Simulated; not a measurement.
C3H7NSe, SMILES CN=C[Se]C, a geometry optimisation

Computed with an electronic-structure code, Python API.

The script, `run_opt.py`:
```python
'''Minimum-energy structure of C3H7NSe.'''

import argparse
import itertools

import dft as az
from ase.data import atomic_numbers, covalent_radii
import numpy as np
import pandas as pd

parser = argparse.ArgumentParser(description='Minimum-energy structure of C3H7NSe.')
parser.add_argument('--basis-set', required=True, help='Gaussian basis set')
parser.add_argument('--functional', default='HF', help='exchange-correlation functional')
args = parser.parse_args()


def main() -> None:
    system = (
        az.Crystal.molecule()
        .atom('C', (-1.2158, 0.3797, 1.4026))
        .atom('N', (-0.2531, 1.3175, 0.8871))
        .atom('C', (0.1877, 1.2708, -0.3253))
        .atom('Se', (-0.2952, -0.0167, -1.6223))
        .atom('C', (1.0888, -1.2406, -1.1748))
        .atom('H', (-1.4932, 0.7057, 2.442))
        .atom('H', (-2.1671, 0.5244, 0.7943))
        .atom('H', (-0.8623, -0.6073, 1.3545))
        .atom('H', (0.9811, 2.0028, -0.5688))
        .atom('H', (1.0229, -2.1423, -1.7642))
        .atom('H', (2.0503, -0.7328, -1.3189))
        .atom('H', (1.033, -1.5164, -0.0722))
    )

    job = system.calculation()
    job = job.basis(gaussian=args.basis_set)
    job = job.functional(args.functional)
    symbols = [site.symbol for site in system.cartesian_sites]
    start = np.array([site.position_ang for site in system.cartesian_sites], dtype=float)
    rep = job.relax(force_tolerance=0.01).run(threads=1).report
    end = np.array(rep['positions_ang'])

    print('reference energy %16.6f eV' % rep['reference_energy_ev'])
    print('total energy     %16.6f eV' % rep['free_energy_ev'])
    print('occupied orbitals outside the frozen core (up, down):', rep['n_occupied'], ' frozen:', rep['n_frozen'], ' virtual:', rep['n_virtual'])

    # pairs closer than 1.2 times the sum of covalent radii, before or after
    radius = [covalent_radii[atomic_numbers[s]] for s in symbols]
    span = lambda where, i, j: np.linalg.norm(where[i] - where[j])
    bonded = [(i, j) for i, j in itertools.combinations(range(len(symbols)), 2) if min(span(start, i, j), span(end, i, j)) < 1.2 * (radius[i] + radius[j])]
    print('pair        before    after (A)')
    for i, j in bonded:
        print(f'{symbols[i]}{i}-{symbols[j]}{j}'.ljust(10), f'{span(start, i, j):8.4f} {span(end, i, j):8.4f}')

    charges = rep['charge_distribution']
    table = pd.DataFrame({'atom': symbols, 'mulliken': charges['mulliken_charges_e'], 'lowdin': charges['lowdin_charges_e']})
    print(table.round(3).to_string())
    print('dipole (e A):', np.round(charges['dipole_moment_e_ang'], 4) + 0.0)
    with open('c3h7nse_opt.xyz', 'w') as handle:
        handle.write(f'{len(symbols)}\nrelaxed C3H7NSe\n')
        handle.writelines(f'{s:2s} {x:11.6f} {y:11.6f} {z:11.6f}\n' for s, (x, y, z) in zip(symbols, end))


if __name__ == '__main__':
    main()
```

```console
$ python run_opt.py --basis-set def2-SVP
reference energy    -69974.355688 eV
total energy        -69974.355688 eV
occupied orbitals outside the frozen core (up, down): [33, 33]  frozen: 0  virtual: [90, 90]
pair        before    after (A)
C0-N1        1.4394   1.4371
C0-H5        1.1241   1.0898
C0-H6        1.1384   1.0913
C0-H7        1.0495   1.0939
N1-C2        1.2909   1.2398
C2-Se3       1.8903   1.9294
C2-H8        1.1066   1.0897
Se3-C4       1.9010   1.9454
C4-H9        1.0793   1.0878
C4-H10       1.0969   1.0873
C4-H11       1.1379   1.0872
   atom  mulliken  lowdin
0     C     0.139   0.079
1     N    -0.379  -0.016
2     C     0.053  -0.139
3    Se    -0.084   0.213
4     C    -0.166  -0.054
5     H     0.046  -0.010
6     H     0.048  -0.006
7     H     0.028  -0.032
8     H     0.071  -0.015
9     H     0.082  -0.002
10    H     0.081  -0.010
11    H     0.082  -0.010
dipole (e A): [ 0.165  -0.2061 -0.2066]
```

`c3h7nse_opt.xyz`, as written:
```text
12
relaxed C3H7NSe
C    -1.681949    0.887705    1.499160
N    -0.408054    1.318456    0.992201
C     0.266281    0.652040    0.193268
Se   -0.154126   -1.065113   -0.579581
C     1.506530   -1.277175   -1.570442
H    -1.697451    1.022543    2.580525
H    -2.463805    1.524973    1.082605
H    -1.928904   -0.154551    1.277061
H     1.221438    1.045226   -0.153819
H     1.432730   -2.222526   -2.103512
H     1.628344   -0.471510   -2.290413
H     2.356065   -1.315267   -0.893053
```

Total energies depend on the basis set; only differences at equal settings carry meaning. The end point is the stationary point reached from this start; no frequency run checks that it is a minimum, and the basis set is modest. The Löwdin charges here are taken after orthogonalising the functions within each atom; they differ from plain Löwdin charges, and their signs can be unphysical. It ran for 3.8 min on 1 thread of Arm Neoverse V1 (shared host), peak memory 0.41 GiB.
